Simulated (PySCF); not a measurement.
# C4H7ClSi: core binding energies at several levels of theory

Aim: compute the core binding energies of C4H7ClSi (`C#C[C@@H]([SiH3])CCl`) at several levels, and see how far they spread and what each costs.

The runs use PySCF 2.14.0, with density-fitted response routines of our own; the level of theory stands in each step. All values are computed, except where a source is named. Atoms are numbered from 0 throughout.

## (1) The starting structure

13 atoms, charge 0, multiplicity 1; geometry from: GFN2-xTB. The atoms were then displaced at random by about 0.01 Å, so the start is not that level's minimum.

Bonds of the start (Å): C0–C1 1.21, C1–C2 1.45, C2–Si3 1.89, C2–C4 1.53, C4–Cl5 1.78, C0–H6 1.05, C2–H7 1.10, Si3–H8 1.46, Si3–H9 1.50, Si3–H10 1.46, C4–H11 1.10, C4–H12 1.09.

## (2) Optimising the geometry at PBE0-D3(BJ)/def2-SVP

The job: settings as JSON, then the geometry in Å.

```
{"job": {"xc": "PBE0", "basis": "def2-SVP", "d3": "d3bj", "grid": 1, "shake": 0.01, "kind": "geom"}, "charge": 0, "multiplicity": 1}
C      2.359900     1.054790    -0.265550
C      1.340820     0.502580     0.073270
C      0.116750    -0.184210     0.451350
Si    -1.369080     0.951240     0.197800
C      0.031010    -1.475950    -0.355030
Cl    -1.534240    -2.261190    -0.044280
H      3.222800     1.583230    -0.554460
H      0.228450    -0.428700     1.517960
H     -1.012710     2.300490     0.638330
H     -2.501950     0.452260     1.037850
H     -1.749740     0.925680    -1.211870
H      0.820630    -2.183260    -0.071530
H      0.053180    -1.253830    -1.424160
```

The run is started by

```bash
> OMP_NUM_THREADS=1 python probes_run.py task.json out
```

This one command runs all jobs of the session in turn.

The program printed:

```text
step   0  E = -905.44256764  max force = 0.020377
step   1  E = -905.44541877  max force = 0.005648
step   2  E = -905.44567574  max force = 0.001612
step   3  E = -905.44568927  max force = 0.000705
step   4  E = -905.44569461  max force = 0.000199
optimisation converged
```

Run time: 23 s. Hardware: 1 thread of Intel Xeon 6975P-C, shared host; peak memory 0.51 GiB.

Along the way:

```csv
step,energy from step 0 (eV),largest force component (eV/Å)
0,0.0000,1.0478
1,-0.0776,0.2904
2,-0.0846,0.0829
3,-0.0849,0.0363
4,-0.0851,0.0102
```

Close pairs (by a distance rule), those that changed most:

```csv
bond,before (Å),after (Å),change (Å)
C2–Si3,1.887,1.922,+0.035
Si3–H10,1.460,1.493,+0.033
Si3–H8,1.463,1.491,+0.028
C0–H6,1.052,1.074,+0.022
C4–Cl5,1.779,1.787,+0.008
C4–H12,1.092,1.099,+0.007
Si3–H9,1.496,1.490,-0.006
C2–H7,1.100,1.105,+0.005
```

The end geometry stands in the next job.

```csv
at the end point,value
point group (found at 0.08 Å tolerance),C1
"rotational constants (GHz, main isotopes)","3.345, 1.425, 1.045"
dipole moment (D),1.26
```

## (3) X-ray photoelectron lines: SCAN, X2C

The job: settings as JSON, then the geometry in Å.

```
{"job": {"kind": "xps"}, "charge": 0, "multiplicity": 1}
C      1.554331    -1.167196    -1.232576
C      0.554820    -1.752960    -0.875917
C     -0.662551    -2.449928    -0.495536
Si    -2.165474    -1.273850    -0.724257
C     -0.792408    -3.747400    -1.293566
Cl    -2.299664    -4.616604    -0.887571
H      2.442256    -0.646410    -1.539529
H     -0.621036    -2.699427     0.580255
H     -1.761664     0.080627    -0.248562
H     -3.339846    -1.741655     0.064581
H     -2.504104    -1.221656    -2.177485
H      0.044075    -4.428082    -1.083576
H     -0.813854    -3.541423    -2.372598
```

Method: delta-SCF UKS SCAN, pcX-2 on the ionised atom, pcseg-1 elsewhere, spin-free X2C.

The program printed:

```text
ground state, core basis on atom 0 (C), 158 functions
  cycle   1  E = -907.99050034  |g| = 4.17e-01
  cycle   2  E = -907.98422754  |g| = 4.33e-01
  cycle   3  E = -908.03712152  |g| = 6.40e-02
  cycle   4  E = -908.03763991  |g| = 5.33e-02
  cycle   5  E = -908.03832360  |g| = 1.89e-02
  cycle   6  E = -908.03841688  |g| = 2.62e-03
  cycle   7  E = -908.03841890  |g| = 7.05e-04
  cycle   8  E = -908.03842129  |g| = 3.88e-04
  E(ground) = -908.08129586 Eh
hole in C 1s of atom 0
  cycle   1  E = -896.78799380  |g| = 1.50e+00
  cycle   2  E = -891.24597179  |g| = 2.81e+00
  cycle   3  E = -896.59343291  |g| = 1.09e+00
  cycle   4  E = -897.13530222  |g| = 6.97e-01
  cycle   5  E = -897.31108065  |g| = 3.48e-01
  cycle   6  E = -897.36928556  |g| = 6.02e-02
  cycle   7  E = -897.37100643  |g| = 3.14e-02
  cycle   8  E = -897.37161707  |g| = 1.43e-02
  cycle   9  E = -897.37183740  |g| = 7.15e-03
  cycle  10  E = -897.37194206  |g| = 4.90e-03
  cycle  11  E = -897.37198736  |g| = 2.67e-03
  cycle  12  E = -897.37200018  |g| = 7.87e-04
  cycle  13  E = -897.37200048  |g| = 3.25e-04
  E(ion) = -897.41295075 Eh   <S^2> = 0.8275   hole on atom = 1.000   binding energy = 290.300 eV
ground state, core basis on atom 1 (C), 158 functions
  cycle   1  E = -908.03851234  |g| = 6.48e-02
  cycle   2  E = -908.03668673  |g| = 8.98e-02
  cycle   3  E = -908.03818013  |g| = 4.88e-02
  cycle   4  E = -908.03878050  |g| = 9.98e-03
  cycle   5  E = -908.03881035  |g| = 1.04e-03
  cycle   6  E = -908.03880918  |g| = 3.05e-04
  E(ground) = -908.08196036 Eh
hole in C 1s of atom 1
  cycle   1  E = -896.77521925  |g| = 1.51e+00
  cycle   2  E = -890.09424492  |g| = 2.98e+00
  cycle   3  E = -896.09254160  |g| = 1.26e+00
  cycle   4  E = -897.26343014  |g| = 4.22e-01
  cycle   5  E = -897.21581712  |g| = 5.03e-01
  cycle   6  E = -897.34622655  |g| = 5.94e-02
  cycle   7  E = -897.34845301  |g| = 2.12e-02
  cycle   8  E = -897.34895090  |g| = 1.18e-02
  cycle   9  E = -897.34929721  |g| = 7.44e-03
  cycle  10  E = -897.34951761  |g| = 4.16e-03
  cycle  11  E = -897.34956990  |g| = 2.92e-03
  cycle  12  E = -897.34957706  |g| = 1.79e-03
  cycle  13  E = -897.34958102  |g| = 6.48e-04
  cycle  14  E = -897.34958107  |g| = 2.72e-04
  E(ion) = -897.39067172 Eh   <S^2> = 0.8666   hole on atom = 1.000   binding energy = 290.925 eV
ground state, core basis on atom 2 (C), 158 functions
  cycle   1  E = -908.03589730  |g| = 6.03e-02
  cycle   2  E = -908.03524792  |g| = 5.47e-02
  cycle   3  E = -908.03514781  |g| = 5.77e-02
  cycle   4  E = -908.03601885  |g| = 1.04e-02
  cycle   5  E = -908.03604578  |g| = 6.81e-04
  cycle   6  E = -908.03604583  |g| = 1.65e-04
  E(ground) = -908.07833303 Eh
hole in C 1s of atom 2
  cycle   1  E = -896.74394377  |g| = 1.52e+00
  cycle   2  E = -895.46631318  |g| = 2.16e+00
  cycle   3  E = -897.07190270  |g| = 6.94e-01
  cycle   4  E = -897.15502734  |g| = 5.56e-01
  cycle   5  E = -897.32169088  |g| = 9.99e-02
  cycle   6  E = -897.32559989  |g| = 4.18e-02
  cycle   7  E = -897.32646629  |g| = 1.20e-02
  cycle   8  E = -897.32655227  |g| = 5.21e-03
  cycle   9  E = -897.32657923  |g| = 2.38e-03
  cycle  10  E = -897.32659624  |g| = 1.71e-03
  cycle  11  E = -897.32660481  |g| = 1.10e-03
  cycle  12  E = -897.32661267  |g| = 6.79e-04
  cycle  13  E = -897.32661363  |g| = 3.54e-04
  E(ion) = -897.36705980 Eh   <S^2> = 0.7736   hole on atom = 1.000   binding energy = 291.469 eV
ground state, core basis on atom 3 (Si), 169 functions
  cycle   1  E = -908.12760952  |g| = 2.87e-01
  cycle   2  E = -908.12767696  |g| = 3.44e-02
  cycle   3  E = -908.12765196  |g| = 2.64e-02
  cycle   4  E = -908.12773227  |g| = 1.19e-02
  cycle   5  E = -908.12777005  |g| = 3.94e-03
  cycle   6  E = -908.12777426  |g| = 3.20e-04
  E(ground) = -908.12856557 Eh
hole in Si 1s of atom 3
  cycle   1  E = -839.19506745  |g| = 4.35e+00
  cycle   2  E = -839.10213639  |g| = 2.20e+00
  cycle   3  E = -839.62577042  |g| = 1.00e+00
  cycle   4  E = -840.02747246  |g| = 6.28e-01
  cycle   5  E = -840.19475744  |g| = 3.39e-01
  cycle   6  E = -840.25711881  |g| = 4.42e-02
  cycle   7  E = -840.25789388  |g| = 2.34e-02
  cycle   8  E = -840.25820631  |g| = 7.74e-03
  cycle   9  E = -840.25823357  |g| = 3.23e-03
  cycle  10  E = -840.25823909  |g| = 7.88e-04
  cycle  11  E = -840.25824070  |g| = 2.62e-04
  E(ion) = -840.26660566 Eh   <S^2> = 0.7526   hole on atom = 1.000   binding energy = 1846.618 eV
hole in Si 2p of atom 3
  cycle   1  E = -903.85370581  |g| = 1.23e+00
  cycle   2  E = -903.61149309  |g| = 1.16e+00
  cycle   3  E = -904.07058440  |g| = 4.30e-01
  cycle   4  E = -904.13581393  |g| = 2.90e-01
  cycle   5  E = -904.17700970  |g| = 8.81e-02
  cycle   6  E = -904.18124514  |g| = 1.79e-02
  cycle   7  E = -904.18142087  |g| = 6.78e-03
  cycle   8  E = -904.18144532  |g| = 2.91e-03
  cycle   9  E = -904.18145078  |g| = 1.02e-03
  cycle  10  E = -904.18145078  |g| = 4.47e-04
  E(ion) = -904.19332349 Eh   <S^2> = 0.7530   hole on atom = 1.002   binding energy = 107.083 eV
  2p3/2 = 106.866 eV   2p1/2 = 107.489 eV
ground state, core basis on atom 4 (C), 158 functions
  cycle   1  E = -908.03657772  |g| = 6.03e-02
  cycle   2  E = -908.03657322  |g| = 2.40e-02
  cycle   3  E = -908.03644870  |g| = 3.29e-02
  cycle   4  E = -908.03671675  |g| = 1.27e-02
  cycle   5  E = -908.03676030  |g| = 1.15e-03
  cycle   6  E = -908.03675925  |g| = 2.73e-04
  E(ground) = -908.07829303 Eh
hole in C 1s of atom 4
  cycle   1  E = -896.71344340  |g| = 1.51e+00
  cycle   2  E = -893.72274037  |g| = 2.58e+00
  cycle   3  E = -896.56690459  |g| = 1.07e+00
  cycle   4  E = -897.22771703  |g| = 3.51e-01
  cycle   5  E = -897.22757657  |g| = 3.44e-01
  cycle   6  E = -897.27579795  |g| = 1.73e-01
  cycle   7  E = -897.29134520  |g| = 1.32e-02
  cycle   8  E = -897.29143781  |g| = 6.89e-03
  cycle   9  E = -897.29147139  |g| = 2.94e-03
  cycle  10  E = -897.29147864  |g| = 1.74e-03
  cycle  11  E = -897.29148299  |g| = 8.08e-04
  cycle  12  E = -897.29148528  |g| = 4.46e-04
  E(ion) = -897.32919047 Eh   <S^2> = 0.7795   hole on atom = 1.000   binding energy = 292.498 eV
ground state, core basis on atom 5 (Cl), 169 functions
  cycle   1  E = -908.21902245  |g| = 4.86e-01
  cycle   2  E = -908.21915045  |g| = 4.73e-02
  cycle   3  E = -908.21903819  |g| = 3.92e-02
  cycle   4  E = -908.21923385  |g| = 1.92e-02
  cycle   5  E = -908.21932090  |g| = 7.15e-03
  cycle   6  E = -908.21933579  |g| = 1.00e-03
  cycle   7  E = -908.21933652  |g| = 2.15e-04
  E(ground) = -908.24768245 Eh
hole in Cl 1s of atom 5
  cycle   1  E = -803.01813911  |g| = 5.47e+00
  cycle   2  E = -802.10836572  |g| = 2.47e+00
  cycle   3  E = -786.11008946  |g| = 4.09e+00
  cycle   4  E = -804.11775035  |g| = 5.28e-01
  cycle   5  E = -804.15058465  |g| = 4.56e-01
  cycle   6  E = -804.25644485  |g| = 8.92e-02
  cycle   7  E = -804.25041472  |g| = 1.40e-01
  cycle   8  E = -804.26141907  |g| = 1.60e-02
  cycle   9  E = -804.26153498  |g| = 4.05e-03
  cycle  10  E = -804.26154182  |g| = 2.32e-03
  cycle  11  E = -804.26154472  |g| = 4.32e-04
  E(ion) = -804.29739324 Eh   <S^2> = 0.7525   hole on atom = 1.000   binding energy = 2828.631 eV
hole in Cl 2p of atom 5
  cycle   1  E = -900.15402095  |g| = 1.70e+00
  cycle   2  E = -898.75239164  |g| = 1.72e+00
  cycle   3  E = -899.84671577  |g| = 1.11e+00
  cycle   4  E = -900.55553331  |g| = 3.22e-01
  cycle   5  E = -900.54156337  |g| = 3.71e-01
  cycle   6  E = -900.61292793  |g| = 1.11e-01
  cycle   7  E = -900.61857898  |g| = 3.21e-02
  cycle   8  E = -900.61905775  |g| = 9.43e-03
  cycle   9  E = -900.61911674  |g| = 1.47e-03
  cycle  10  E = -900.61911981  |g| = 6.68e-04
  cycle  11  E = -900.61912014  |g| = 2.22e-04
  E(ion) = -900.65447174 Eh   <S^2> = 0.7518   hole on atom = 1.001   binding energy = 206.622 eV
  2p3/2 = 206.023 eV   2p1/2 = 207.678 eV
```

Run time: 41 s. Hardware: 1 thread of Intel Xeon 6975P-C, shared host; peak memory 0.63 GiB.

Binding energies by hole, beside the orbital energy of the ground state; the difference holds orbital relaxation and, for a density functional, its self-interaction error:

```csv
hole,stands for,environment,ΔSCF (eV; 2p as the shell's mean),−ε (eV),⟨S²⟩
C1s on C0,C0,terminal alkyne carbon,290.30,273.8,0.828
C1s on C1,C1,alkyne carbon,290.92 (doubtful),274.1,0.867
C1s on C2,C2,propargylic sp3 CH bonded to Si,291.47,274.9,0.774
Si1s on Si3,Si3,"silicon bonded to C, 3 H",1846.62,1793.5,0.753
Si2p on Si3,Si3,"silicon bonded to C, 3 H",107.07,96.4,0.753
C1s on C4,C4,sp3 CH2 bonded to Cl,292.50,275.8,0.780
Cl1s on Cl5,Cl5,chlorine bonded to C,2828.63,2763.6,0.752
Cl2p on Cl5,Cl5,chlorine bonded to C,206.57,193.4,0.752
```

Doubtful: the ion did not converge, its hole moved, or its ⟨S²⟩ is well above 0.75.

With the spin-orbit splitting: Si3 2p3/2 106.87, 2p1/2 107.49 eV; Cl5 2p3/2 206.02, 2p1/2 207.68 eV. The table gives each 2p level as the mean over the whole 2p shell (two parts 2p3/2, one part 2p1/2), which differs a little from the single hole in the log.

## (4) Core-electron binding energies: B3LYP, X2C

Settings changed since step 3:

```diff
@@ -1,2 +1,2 @@
-{"job": {"kind": "xps"}, "charge": 0, "multiplicity": 1}
+{"job": {"kind": "xps", "xc": "B3LYP"}, "charge": 0, "multiplicity": 1}
 C      1.554331    -1.167196    -1.232576
```

Level: delta-SCF UKS B3LYP, pcX-2 on the ionised atom, pcseg-1 elsewhere, spin-free X2C.

The program printed:

```text
ground state, core basis on atom 0 (C), 158 functions
  cycle   1  E = -908.08695109  |g| = 3.81e-01
  cycle   2  E = -908.07948739  |g| = 4.11e-01
  cycle   3  E = -908.12103030  |g| = 1.38e-01
  cycle   4  E = -908.12533739  |g| = 5.02e-02
  cycle   5  E = -908.12594234  |g| = 1.25e-02
  cycle   6  E = -908.12597788  |g| = 2.93e-03
  cycle   7  E = -908.12598072  |g| = 7.64e-04
  cycle   8  E = -908.12597897  |g| = 1.15e-04
  E(ground) = -908.12620848 Eh
hole in C 1s of atom 0
  cycle   1  E = -896.87831004  |g| = 1.51e+00
  cycle   2  E = -894.01490123  |g| = 2.47e+00
  cycle   3  E = -897.16197018  |g| = 6.63e-01
  cycle   4  E = -897.32817515  |g| = 5.21e-01
  cycle   5  E = -897.43039986  |g| = 2.12e-01
  cycle   6  E = -897.45100649  |g| = 3.31e-02
  cycle   7  E = -897.45159237  |g| = 1.34e-02
  cycle   8  E = -897.45170462  |g| = 6.06e-03
  cycle   9  E = -897.45174190  |g| = 2.59e-03
  cycle  10  E = -897.45175738  |g| = 1.78e-03
  cycle  11  E = -897.45176312  |g| = 5.90e-04
  cycle  12  E = -897.45176479  |g| = 1.24e-04
  E(ion) = -897.45196682 Eh   <S^2> = 0.7785   hole on atom = 1.000   binding energy = 290.461 eV
ground state, core basis on atom 1 (C), 158 functions
  cycle   1  E = -908.12636123  |g| = 4.59e-02
  cycle   2  E = -908.12592532  |g| = 4.72e-02
  cycle   3  E = -908.12621390  |g| = 3.24e-02
  cycle   4  E = -908.12647178  |g| = 4.71e-03
  cycle   5  E = -908.12647950  |g| = 3.28e-04
  E(ground) = -908.12674413 Eh
hole in C 1s of atom 1
  cycle   1  E = -896.86708888  |g| = 1.52e+00
  cycle   2  E = -893.62040820  |g| = 2.77e+00
  cycle   3  E = -897.12503079  |g| = 6.53e-01
  cycle   4  E = -897.23052517  |g| = 6.46e-01
  cycle   5  E = -897.40901121  |g| = 1.99e-01
  cycle   6  E = -897.42778338  |g| = 5.54e-02
  cycle   7  E = -897.42939877  |g| = 2.11e-02
  cycle   8  E = -897.42968423  |g| = 6.02e-03
  cycle   9  E = -897.42975364  |g| = 3.98e-03
  cycle  10  E = -897.42980398  |g| = 2.35e-03
  cycle  11  E = -897.42981886  |g| = 5.86e-04
  cycle  12  E = -897.42981927  |g| = 1.06e-04
  E(ion) = -897.43006239 Eh   <S^2> = 0.7859   hole on atom = 1.000   binding energy = 291.072 eV
ground state, core basis on atom 2 (C), 158 functions
  cycle   1  E = -908.12291481  |g| = 4.27e-02
  cycle   2  E = -908.12288033  |g| = 1.95e-02
  cycle   3  E = -908.12291070  |g| = 1.59e-02
  cycle   4  E = -908.12297157  |g| = 3.30e-03
  cycle   5  E = -908.12297318  |g| = 5.44e-04
  cycle   6  E = -908.12297171  |g| = 1.09e-04
  E(ground) = -908.12310175 Eh
hole in C 1s of atom 2
  cycle   1  E = -896.83933317  |g| = 1.53e+00
  cycle   2  E = -895.89822555  |g| = 2.00e+00
  cycle   3  E = -897.26584676  |g| = 5.43e-01
  cycle   4  E = -897.30749750  |g| = 4.53e-01
  cycle   5  E = -897.41161073  |g| = 6.02e-02
  cycle   6  E = -897.41312501  |g| = 2.15e-02
  cycle   7  E = -897.41335560  |g| = 4.97e-03
  cycle   8  E = -897.41336977  |g| = 1.43e-03
  cycle   9  E = -897.41337137  |g| = 5.03e-04
  cycle  10  E = -897.41337161  |g| = 2.72e-04
  E(ion) = -897.41353166 Eh   <S^2> = 0.7600   hole on atom = 1.000   binding energy = 291.422 eV
ground state, core basis on atom 3 (Si), 169 functions
  cycle   1  E = -908.18821655  |g| = 1.64e-01
  cycle   2  E = -908.18827846  |g| = 3.89e-02
  cycle   3  E = -908.18825173  |g| = 3.06e-02
  cycle   4  E = -908.18837727  |g| = 1.74e-02
  cycle   5  E = -908.18845342  |g| = 2.53e-03
  cycle   6  E = -908.18845647  |g| = 3.61e-04
  E(ground) = -908.18866817 Eh
hole in Si 1s of atom 3
  cycle   1  E = -839.29413198  |g| = 4.39e+00
  cycle   2  E = -839.57030363  |g| = 2.03e+00
  cycle   3  E = -840.10403443  |g| = 7.00e-01
  cycle   4  E = -840.25075949  |g| = 4.76e-01
  cycle   5  E = -840.35768933  |g| = 1.87e-01
  cycle   6  E = -840.37585113  |g| = 2.12e-02
  cycle   7  E = -840.37605110  |g| = 1.05e-02
  cycle   8  E = -840.37611311  |g| = 2.52e-03
  cycle   9  E = -840.37611579  |g| = 5.47e-04
  cycle  10  E = -840.37611554  |g| = 1.75e-04
  E(ion) = -840.37633821 Eh   <S^2> = 0.7519   hole on atom = 1.000   binding energy = 1845.267 eV
hole in Si 2p of atom 3
  cycle   1  E = -903.92223020  |g| = 1.23e+00
  cycle   2  E = -903.89501469  |g| = 1.01e+00
  cycle   3  E = -904.21056309  |g| = 2.78e-01
  cycle   4  E = -904.23419560  |g| = 1.97e-01
  cycle   5  E = -904.25293468  |g| = 4.82e-02
  cycle   6  E = -904.25418535  |g| = 9.03e-03
  cycle   7  E = -904.25423250  |g| = 2.21e-03
  cycle   8  E = -904.25423552  |g| = 8.87e-04
  cycle   9  E = -904.25423645  |g| = 2.99e-04
  E(ion) = -904.25445543 Eh   <S^2> = 0.7528   hole on atom = 1.002   binding energy = 107.055 eV
  2p3/2 = 106.837 eV   2p1/2 = 107.456 eV
ground state, core basis on atom 4 (C), 158 functions
  cycle   1  E = -908.12352454  |g| = 4.66e-02
  cycle   2  E = -908.12339877  |g| = 3.33e-02
  cycle   3  E = -908.12354649  |g| = 2.38e-02
  cycle   4  E = -908.12366667  |g| = 1.02e-02
  cycle   5  E = -908.12369203  |g| = 1.47e-03
  cycle   6  E = -908.12369418  |g| = 1.34e-04
  E(ground) = -908.12363838 Eh
hole in C 1s of atom 4
  cycle   1  E = -896.80511086  |g| = 1.52e+00
  cycle   2  E = -894.09226372  |g| = 2.50e+00
  cycle   3  E = -897.05768531  |g| = 7.02e-01
  cycle   4  E = -897.32689700  |g| = 3.10e-01
  cycle   5  E = -897.34836658  |g| = 2.27e-01
  cycle   6  E = -897.37073279  |g| = 9.50e-02
  cycle   7  E = -897.37527306  |g| = 7.59e-03
  cycle   8  E = -897.37531042  |g| = 2.49e-03
  cycle   9  E = -897.37531698  |g| = 8.76e-04
  cycle  10  E = -897.37531656  |g| = 4.14e-04
  E(ion) = -897.37530182 Eh   <S^2> = 0.7638   hole on atom = 1.000   binding energy = 292.477 eV
ground state, core basis on atom 5 (Cl), 169 functions
  cycle   1  E = -908.30742562  |g| = 2.65e-01
  cycle   2  E = -908.30756641  |g| = 4.43e-02
  cycle   3  E = -908.30758461  |g| = 2.80e-02
  cycle   4  E = -908.30769615  |g| = 7.86e-03
  cycle   5  E = -908.30771033  |g| = 1.93e-03
  cycle   6  E = -908.30771229  |g| = 7.01e-04
  cycle   7  E = -908.30771213  |g| = 8.40e-05
  E(ground) = -908.30794934 Eh
hole in Cl 1s of atom 5
  cycle   1  E = -803.19797772  |g| = 5.52e+00
  cycle   2  E = -802.36968720  |g| = 2.45e+00
  cycle   3  E = -793.23423042  |g| = 3.19e+00
  cycle   4  E = -804.34829372  |g| = 4.22e-01
  cycle   5  E = -804.32562468  |g| = 4.90e-01
  cycle   6  E = -804.43174209  |g| = 1.54e-01
  cycle   7  E = -804.44385373  |g| = 4.04e-02
  cycle   8  E = -804.44462542  |g| = 1.25e-02
  cycle   9  E = -804.44470703  |g| = 4.12e-03
  cycle  10  E = -804.44471585  |g| = 1.39e-03
  cycle  11  E = -804.44471678  |g| = 3.94e-04
  E(ion) = -804.44503501 Eh   <S^2> = 0.7512   hole on atom = 1.000   binding energy = 2826.254 eV
hole in Cl 2p of atom 5
  cycle   1  E = -900.26315357  |g| = 1.66e+00
  cycle   2  E = -899.01047958  |g| = 1.68e+00
  cycle   3  E = -900.20335722  |g| = 9.15e-01
  cycle   4  E = -900.68307376  |g| = 2.58e-01
  cycle   5  E = -900.68563674  |g| = 2.70e-01
  cycle   6  E = -900.72188433  |g| = 8.11e-02
  cycle   7  E = -900.72488124  |g| = 1.82e-02
  cycle   8  E = -900.72502862  |g| = 5.95e-03
  cycle   9  E = -900.72505170  |g| = 7.03e-04
  cycle  10  E = -900.72505163  |g| = 2.77e-04
  E(ion) = -900.72533662 Eh   <S^2> = 0.7528   hole on atom = 1.001   binding energy = 206.333 eV
  2p3/2 = 205.625 eV   2p1/2 = 207.282 eV
```

Run time: 58 s. Hardware: 1 thread of Intel Xeon 6975P-C, shared host; peak memory 0.83 GiB.

The holes in one table. −ε is the ground-state orbital energy:

```csv
hole,stands for,environment,ΔSCF (eV; 2p as the shell's mean),−ε (eV),⟨S²⟩
C1s on C0,C0,terminal alkyne carbon,290.46,277.1,0.778
C1s on C1,C1,alkyne carbon,291.07,277.5,0.786
C1s on C2,C2,propargylic sp3 CH bonded to Si,291.42,278.1,0.760
Si1s on Si3,Si3,"silicon bonded to C, 3 H",1845.27,1803.1,0.752
Si2p on Si3,Si3,"silicon bonded to C, 3 H",107.04,99.0,0.753
C1s on C4,C4,sp3 CH2 bonded to Cl,292.48,279.1,0.764
Cl1s on Cl5,Cl5,chlorine bonded to C,2826.25,2772.1,0.751
Cl2p on Cl5,Cl5,chlorine bonded to C,206.18,196.2,0.753
```

With the spin-orbit splitting: Si3 2p3/2 106.84, 2p1/2 107.46 eV; Cl5 2p3/2 205.62, 2p1/2 207.28 eV. The table gives each 2p level as the mean over the whole 2p shell (two parts 2p3/2, one part 2p1/2), which differs a little from the single hole in the log.

(Part 1 of 4 ends here.)
